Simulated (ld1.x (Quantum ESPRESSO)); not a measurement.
# Pm: generating and testing a PAW potential

Aim: build the potential from the settings below, then test how well it stands in for the atom: other configurations, scattering, ghost states and the plane-wave cutoff that it needs.

Program: ld1.x (Quantum ESPRESSO) 7.5. Reference atom: PBEsol, scalar-relativistic, spherical and spin-unpolarised. All values are calculated.

## (1) The design

Typed settings, in words:

| Quantity | Value |
| --- | --- |
| element | promethium (Pm, Z = 61) |
| type | PAW |
| frozen core | [Kr] 4d10 |
| valence charge | 15 |
| reference configuration | 4f5 5s2 5p6 5d0 6s1 6p1 |
| partial waves | 5s (bound): rcut 2.70, rcutus 2.85 bohr; 6s (bound): rcut 2.70, rcutus 2.85 bohr; 5p (bound): rcut 2.20, rcutus 2.60 bohr; 6p (bound): rcut 2.20, rcutus 2.60 bohr; 5d (bound, empty): rcut 2.10, rcutus 2.70 bohr; 5d channel at 1.1 Ry: rcut 2.10, rcutus 2.70 bohr; 4f (bound): rcut 1.05, rcutus 1.25 bohr; 4f channel at 3.15 Ry: rcut 1.05, rcutus 1.25 bohr |
| local potential | all-electron potential smoothed inside 1.25 bohr (lloc = -1) |
| core correction | Bessel-smoothed model core, default radius (core density twice the valence density) |
| augmentation charge | PSQ, inside the norm-conserving radii |

The outer shells as boxes (Hund's rule for the drawing; the calculation is spin-unpolarised):

```
[Kr] core
4d [↑↓][↑↓][↑↓][↑↓][↑↓]
4f [↑ ][↑ ][↑ ][↑ ][↑ ][  ][  ]
5s [↑↓]
5p [↑↓][↑↓][↑↓]
5d [  ][  ][  ][  ][  ]
6s [↑ ]
6p [↑ ][  ][  ]
```

An earlier all-electron run gives the scale for the radii.

All-electron outer shells of the reference configuration (PBEsol, scalar-relativistic, ld1.x):

```tsv
shell	level (eV)	outermost node (bohr)	outermost maximum (bohr)
4p	-237.64	0.31	0.58
4d	-123.88	0.29	0.60
5s	-43.19	0.70	1.29
5p	-23.95	0.75	1.46
6s	-4.24	1.73	3.68
4f	-3.42	–	0.64
5d	-2.76	0.86	2.15
6p	-1.78	2.08	4.96
```

## (2) Generation

Pm.in reads:

```
 &input
   title='Pm', zed=61., rel=1, dft='PBESOL', iswitch=3,
   config='[Xe] 4f5 5d0 6s1 6p1',
   nld=4, rlderiv=3.10, eminld=-5.0, emaxld=5.0, deld=0.02
 /
 &inputp
   pseudotype=3, lpaw=.true., tm=.true., lloc=-1, rcloc=1.25,
   nlcc=.true., new_core_ps=.true.,
   which_augfun='PSQ', rmatch_augfun_nc=.true.,
   file_pseudopw='Pm.UPF', file_wfcaegen='ae.wfc', file_wfcncgen='nc.wfc', file_beta='beta', file_chi='chi', file_wfcusgen='us.wfc'
 /
8
5S  1  0   2.00   0.00  2.70  2.85  0.0
6S  2  0   1.00   0.00  2.70  2.85  0.0
5P  2  1   6.00   0.00  2.20  2.60  0.0
6P  3  1   1.00   0.00  2.20  2.60  0.0
5D  3  2   0.00   0.00  2.10  2.70  0.0
5D  3  2   0.00   1.10  2.10  2.70  0.0
4F  4  3   5.00   0.00  1.05  1.25  0.0
4F  4  3   0.00   3.15  1.05  1.25  0.0
 &test
   configts(1)='4f5 5s2 5p6 5d0 6s1 6p1'
 /
```

On the command line:

```bash
$ ld1.x < Pm.in > Pm.out
```

What the program wrote to Pm.out (without the banner and most projector matrices):

```text
     Program LD1 v.7.5
     --------------------------- All-electron run ----------------------------

     Pm
     scalar relativistic calculation

     atomic number is 61.00
     dft =PBESOL   lsd =0 sic =0 latt =0  beta=0.20 tr2=1.0E-14
     Exchange-correlation= PBESOL
                           (   1   4  10   8   0   0   0)
     mesh =1259 r(mesh) = 100.89962 a.u. xmin = -7.00 dx = 0.01250
     1 Ry =  13.60569312 eV, c = 137.03599908

     n l     nl                  e(Ry)          e(Ha)          e(eV)
     1 0     1S 1( 2.00)     -3307.8892     -1653.9446    -45006.1258
     2 0     2S 1( 2.00)      -537.9180      -268.9590     -7318.7477
     2 1     2P 1( 6.00)      -480.4357      -240.2178     -6536.6603
     3 0     3S 1( 2.00)      -117.3543       -58.6772     -1596.6873
     3 1     3P 1( 6.00)       -99.3080       -49.6540     -1351.1544
     4 0     4S 1( 2.00)       -23.3883       -11.6941      -318.2134
     4 1     4P 1( 6.00)       -17.4661        -8.7331      -237.6387
     3 2     3D 1(10.00)       -74.5649       -37.2825     -1014.5077
     5 0     5S 1( 2.00)        -3.1742        -1.5871       -43.1867
     5 1     5P 1( 6.00)        -1.7606        -0.8803       -23.9541
     4 2     4D 1(10.00)        -9.1048        -4.5524      -123.8777
     4 3     4F 1( 5.00)        -0.2516        -0.1258        -3.4234
     5 2     5D 1( 0.00)        -0.2025        -0.1013        -2.7553
     6 0     6S 1( 1.00)        -0.3115        -0.1557        -4.2379
     6 1     6P 1( 1.00)        -0.1309        -0.0655        -1.7813

     final scf error:  2.0E-15 reached in  30 iterations

     Etot =  -20033.766071 Ry,  -10016.883036 Ha, -272573.273264 eV

     Ekin =   21367.824049 Ry,   10683.912025 Ha,  290724.056723 eV
     Encl =  -48715.863723 Ry,  -24357.931862 Ha, -662813.092042 eV
     Eh   =    7764.226524 Ry,    3882.113262 Ha,  105637.683422 eV
     Exc  =    -449.952921 Ry,    -224.976461 Ha,   -6121.921368 eV

     normalization and overlap integrals

     s(1S/1S) =  1.000000  <r> =   0.0232  <r2> =    0.0007  r(max) =   0.0148
     s(2S/2S) =  1.000000  <r> =   0.0990  <r2> =    0.0116  r(max) =   0.0843
     s(2P/2P) =  1.000000  <r> =   0.0871  <r2> =    0.0093  r(max) =   0.0673
     s(3S/3S) =  1.000000  <r> =   0.2606  <r2> =    0.0776  r(max) =   0.2379
     s(3P/3P) =  1.000000  <r> =   0.2589  <r2> =    0.0777  r(max) =   0.2350
     s(4S/4S) =  1.000000  <r> =   0.5930  <r2> =    0.3969  r(max) =   0.5497
     s(4P/4P) =  1.000000  <r> =   0.6280  <r2> =    0.4486  r(max) =   0.5779
     s(3D/3D) =  1.000000  <r> =   0.2363  <r2> =    0.0657  r(max) =   0.1924
     s(5S/5S) =  1.000000  <r> =   1.4395  <r2> =    2.3317  r(max) =   1.2861
     s(5P/5P) =  1.000000  <r> =   1.6897  <r2> =    3.2457  r(max) =   1.4574
     s(4D/4D) =  1.000000  <r> =   0.6885  <r2> =    0.5504  r(max) =   0.6000
     s(4F/4F) =  1.000000  <r> =   1.0586  <r2> =    1.5745  r(max) =   0.6387
     s(5D/5D) =  1.000000  <r> =   3.1227  <r2> =   12.0528  r(max) =   2.1471
     s(6S/6S) =  1.000000  <r> =   4.2877  <r2> =   20.8393  r(max) =   3.6753
     s(6P/6P) =  1.000000  <r> =   5.8042  <r2> =   38.3516  r(max) =   4.9611

     ------------------------ End of All-electron run ------------------------

     --------------------- Generating PAW atomic setup --------------------

      Generating local potential from pseudized AE potential:
      Matching radius rcloc =   1.2500

      Local pseudo, rcloc= 1.239 Estimated cut-off energy=    16.09 Ry

      Computing core charge for nlcc:

       r > 0.94 : true rho core
      Core charge pseudized with two Bessel functions
      Integrated core pseudo-charge :  24.55
      Wfc-us  5S rcutus= 2.827  Estimated cut-off energy=     7.26 Ry
      Wfc-us  6S rcutus= 2.827  Estimated cut-off energy=    14.80 Ry
      Wfc-us  5P rcutus= 2.622  Estimated cut-off energy=    12.39 Ry
      Wfc-us  6P rcutus= 2.622  Estimated cut-off energy=    22.77 Ry
      Wfc-us  5D rcutus= 2.689  Estimated cut-off energy=    15.64 Ry
      Wfc-us  5D rcutus= 2.689  Estimated cut-off energy=    23.50 Ry
      Wfc-us  4F rcutus= 1.239  Estimated cut-off energy=   102.29 Ry
      Wfc-us  4F rcutus= 1.239  Estimated cut-off energy=   166.53 Ry

     Required augmentation: PSQ   radius:    2.850000

     Q pseudized with Bessel functions
     Expected ecutrho=     535.4938 due to l1=  3   l2=  3

     Estimated PAW energy = -561.498586 Ryd

     The PAW screened D coefficients
     5.73385     7.57542     0.00000     0.00000     0.00000     0.00000
     0.00000     0.00000
     7.57542     7.50280     0.00000     0.00000     0.00000     0.00000
     0.00000     0.00000
     0.00000     0.00000     1.76165     1.40961     0.00000     0.00000
     0.00000     0.00000
     0.00000     0.00000     1.40961     0.76717     0.00000     0.00000
     0.00000     0.00000
     0.00000     0.00000     0.00000     0.00000     0.24985     0.32433
     0.00000     0.00000
     0.00000     0.00000     0.00000     0.00000     0.32433     0.39693
     0.00000     0.00000
     0.00000     0.00000     0.00000     0.00000     0.00000     0.00000
    -2.35334    -1.74618
     0.00000     0.00000     0.00000     0.00000     0.00000     0.00000
    -1.74618    -2.86700

     The PAW descreened D coefficients (US)
     7.34218     2.10009     0.00000     0.00000     0.00000     0.00000
     0.00000     0.00000
     2.10009     2.15907     0.00000     0.00000     0.00000     0.00000
     0.00000     0.00000
     0.00000     0.00000     6.47491     0.19666     0.00000     0.00000
     0.00000     0.00000
     0.00000     0.00000     0.19666    -0.74047     0.00000     0.00000
     0.00000     0.00000
     0.00000     0.00000     0.00000     0.00000     0.45619     0.47821
     0.00000     0.00000
     0.00000     0.00000     0.00000     0.00000     0.47821     0.46416
     0.00000     0.00000
     0.00000     0.00000     0.00000     0.00000     0.00000     0.00000
     8.15251     5.39489
     0.00000     0.00000     0.00000     0.00000     0.00000     0.00000
     5.39489     0.92869

     ------------------- End of pseudopotential generation -------------------

     [... the all-electron block is printed once more ...]


     Computing logarithmic derivative in   3.10463
     Computing logarithmic derivative in   3.10463
     Computing the partial wave expansion
     R is outside the sphere for l=    0 j= 0.00
     R is outside the sphere for l=    0 j= 0.00
     R is outside the sphere for l=    1 j= 0.00
     R is outside the sphere for l=    1 j= 0.00
     R is outside the sphere for l=    2 j= 0.00
     R is outside the sphere for l=    2 j= 0.00
     R is outside the sphere for l=    3 j= 0.00
     R is outside the sphere for l=    3 j= 0.00

     ---------------------- Testing the pseudopotential ----------------------

     Pm
     scalar relativistic calculation

     atomic number is 61.00   valence charge is 15.00
     dft = SLA  PW   PSX  PSC   lsd =0 sic =0 latt =0  beta=0.20 tr2=1.0E-14
     mesh =1259 r(mesh) = 100.89962 xmin = -7.00 dx = 0.01250

     n l     nl             e AE (Ry)        e PS (Ry)    De AE-PS (Ry)
     4 3     4F   1( 5.00)       -0.25162       -0.25154       -0.00007
     1 0     5S   1( 2.00)       -3.17417       -3.17416       -0.00001
     2 1     5P   1( 6.00)       -1.76060       -1.76060        0.00000
     3 2     5D   1( 0.00)       -0.20251       -0.20251        0.00000
     2 0     6S   1( 1.00)       -0.31148       -0.31151        0.00002
     3 1     6P   1( 1.00)       -0.13092       -0.13093        0.00000

     eps = 8.9E-15  iter = 19

     Etot =  -20033.766071 Ry,  -10016.883036 Ha, -272573.273264 eV
     Etotps =  -561.498536 Ry,    -280.749268 Ha,   -7639.576770 eV

     Ekin =     266.438191 Ry,     133.219096 Ha,    3625.076264 eV
     Encl =    -500.241440 Ry,    -250.120720 Ha,   -6806.131519 eV
     Ehrt =     122.258055 Ry,      61.129027 Ha,    1663.405573 eV
     Ecxc =    -449.953342 Ry,    -224.976671 Ha,   -6121.927088 eV
     (Ecc =     -79.996562 Ry,     -39.998281 Ha,   -1088.408678 eV)

     ---------------------- End of pseudopotential test ----------------------
```

Wall time 1.8 s (1 thread of Neoverse-V1, shared host). (Generation and the later configuration tests together.)

Partial waves on a coarse radial grid (AE all-electron, PS pseudo):

```csv
r (bohr),6p AE,6p PS,4f AE,4f PS
0.143,-0.0539,-0.0153,0.1394,0.0033
0.285,-0.0105,-0.0583,0.5394,0.0453
0.428,0.0994,-0.1222,0.8462,0.1823
0.570,0.0934,-0.1953,0.9698,0.4122
0.713,0.0160,-0.2665,0.9697,0.6546
0.855,-0.0712,-0.3236,0.9093,0.8002
0.998,-0.1391,-0.3589,0.8259,0.8114
1.140,-0.1782,-0.3672,0.7396,0.7399
1.283,-0.1906,-0.3485,0.6569,0.6569
1.425,-0.1812,-0.3070,0.5820,0.5820
1.568,-0.1556,-0.2485,0.5146,0.5146
1.710,-0.1192,-0.1816,0.4554,0.4554
1.853,-0.0758,-0.1124,0.4031,0.4031
1.995,-0.0292,-0.0472,0.3575,0.3575
2.138,0.0189,0.0122,0.3173,0.3173
2.280,0.0662,0.0646,0.2823,0.2823
2.423,0.1120,0.1119,0.2515,0.2515
2.565,0.1552,0.1552,0.2247,0.2247
2.708,0.1957,0.1957,0.2011,0.2011
2.850,0.2330,0.2330,0.1805,0.1805
2.992,0.2671,0.2671,0.1624,0.1624
3.135,0.2983,0.2983,0.1464,0.1464
3.278,0.3265,0.3265,0.1323,0.1323
3.420,0.3516,0.3516,0.1200,0.1200
3.563,0.3741,0.3741,0.1090,0.1090
3.705,0.3937,0.3937,0.0993,0.0993
```

## (3) Configuration tests

Pm.test.in reads:

```
 &input
   title='Pm', zed=61., rel=1, dft='PBESOL', iswitch=2,
   config='[Xe] 4f5 5d0 6s1 6p1'
 /
 &test
   file_pseudo='Pm.UPF', nconf=8,
   configts(1)='4f5 5s2 5p6 5d0 6s1 6p1',
   configts(2)='4f5 5s2 5p6 5d0 6s2 6p0',
   configts(3)='4f5 5s2 5p6 5d0 6s1 6p0',
   configts(4)='4f5 5s2 5p6 5d0 6s0 6p0',
   configts(5)='4f5 5s2 5p6 5d0.5 6s1.5 6p0',
   configts(6)='4f5 5s2 5p6 5d1 6s0 6p0',
   configts(7)='4f4 5s2 5p6 5d1 6s1 6p0',
   configts(8)='4f3 5s2 5p6 5d0 6s0 6p0'
 /
```

On the command line:

```bash
$ ld1.x < Pm.test.in > Pm.test.out
```

Pm.test.out, the pseudopotential blocks:

```text
     ---------------------- Testing the pseudopotential ----------------------

     Pm
     scalar relativistic calculation

     atomic number is 61.00   valence charge is 15.00
     dft =SLA  PW   PSX  PSC   lsd =0 sic =0 latt =0  beta=0.20 tr2=1.0E-14
     mesh =1259 r(mesh) = 100.89962 xmin = -7.00 dx = 0.01250

     n l     nl             e AE (Ry)        e PS (Ry)    De AE-PS (Ry)
     4 3     4F   1( 5.00)       -0.25162       -0.25154       -0.00007
     1 0     5S   1( 2.00)       -3.17417       -3.17416       -0.00001
     2 1     5P   1( 6.00)       -1.76060       -1.76060        0.00000
     3 2     5D   1( 0.00)       -0.20251       -0.20251        0.00000
     2 0     6S   1( 1.00)       -0.31148       -0.31151        0.00002
     3 1     6P   1( 1.00)       -0.13092       -0.13093        0.00000

     eps = 9.9E-15  iter = 35

     Etot =  -20033.766071 Ry,  -10016.883036 Ha, -272573.273264 eV
     Etotps =  -561.498534 Ry,    -280.749267 Ha,   -7639.576748 eV

     Ekin =     266.438262 Ry,     133.219131 Ha,    3625.077223 eV
     Encl =    -500.241509 Ry,    -250.120755 Ha,   -6806.132461 eV
     Ehrt =     122.258058 Ry,      61.129029 Ha,    1663.405617 eV
     Ecxc =    -449.953345 Ry,    -224.976672 Ha,   -6121.927126 eV
     (Ecc =     -79.996562 Ry,     -39.998281 Ha,   -1088.408678 eV)

     ---------------------- End of pseudopotential test ----------------------
```

7 tests gave no usable energy difference (4f5 5s2 5p6 5d0 6s2 6p0; 4f5 5s2 5p6 5d0 6s1 6p0; 4f5 5s2 5p6 5d0 6s0 6p0; 4f5 5s2 5p6 5d0.5 6s1.5 6p0; others); the test run stopped with "negative rho".

## (4) Scattering by logarithmic derivatives

Taken from the files of the generation run. The phase is arctan(r·u′/u) with u = r·R, unwrapped, with energies in Ry. A pole is an energy at which the radial function vanishes at the test radius. The pseudo phase is shifted by a multiple of π to meet the all-electron one at the reference energy. Levels narrower than the energy grid can be missing from the poles. Left out: s, p, where the overlap operator is not positive , so their phases aren't trusted. The last column is the largest difference on the grid between −1 and +1 Ry.

```tsv
channel	radius (bohr)	reference (Ry)	poles AE	poles PS	window around the reference with phases within 0.05 rad (Ry)	largest difference near zero (rad)
d	3.10	-0.20	0.51	0.51, 2.89	below 2.6	0.000
f	3.10	-0.25	-0.21, 3.06	-0.21, 3.06	the whole range	0.000
```

Phases (rad) along the scan:

```csv
E (Ry),f AE,f PS,d AE,d PS
-5.00,1.433,1.433,1.423,1.423
-4.48,1.427,1.427,1.414,1.414
-3.96,1.418,1.418,1.403,1.403
-3.44,1.409,1.409,1.389,1.389
-2.92,1.397,1.397,1.372,1.372
-2.40,1.382,1.382,1.347,1.347
-1.88,1.362,1.362,1.310,1.310
-1.36,1.334,1.334,1.244,1.244
-0.84,1.286,1.286,1.075,1.075
-0.32,0.856,0.857,-0.047,-0.047
0.20,-1.913,-1.913,-1.421,-1.421
0.72,-2.142,-2.142,-1.634,-1.634
1.24,-2.955,-2.955,-1.753,-1.753
1.76,-4.210,-4.210,-1.903,-1.903
2.28,-4.542,-4.541,-2.281,-2.285
2.80,-4.670,-4.670,-3.634,-3.782
3.32,-4.750,-4.750,-4.340,-7.460
3.84,-4.823,-4.823,-4.529,-7.662
4.36,-4.921,-4.921,-4.615,-7.750
4.88,-5.140,-5.140,-4.667,-7.803
```

## (5) Plane-wave convergence, by spherical Bessel functions

This step uses the generator's waves and projectors in a separate script. Basis: spherical Bessel functions vanishing at 20 bohr, q² up to the cutoff; potential fixed at the reference.

No cutoffs are read. The overlap operator is not positive in s, p (lowest eigenvalue -0.326), so the test is not defined there. The ghost test is not conclusive.

## (6) Summary of results

| quantity | value |
| --- | --- |
| cutoffs | not determined |
| bound ghosts | not determined |
| configuration tests | no usable energy difference |
| largest phase difference near zero energy, channels read | 0.000 rad |
| lowest eigenvalue of the overlap (Bessel basis) | -0.326 (p) |
| density cutoff estimated by the generator | 535 Ry |

What this shows: The overlap operator is not positive definite in s, p, so a plane-wave run would break down once the basis is large enough. The test run broke off, so later configurations gave nothing; no test gave an energy difference. No cutoffs are read. Ghosts could not be judged. Near zero energy the phases of the channels with partial waves that could be evaluated agree within 0.001 rad. These are tests on the free atom; a crystal test is still owed.
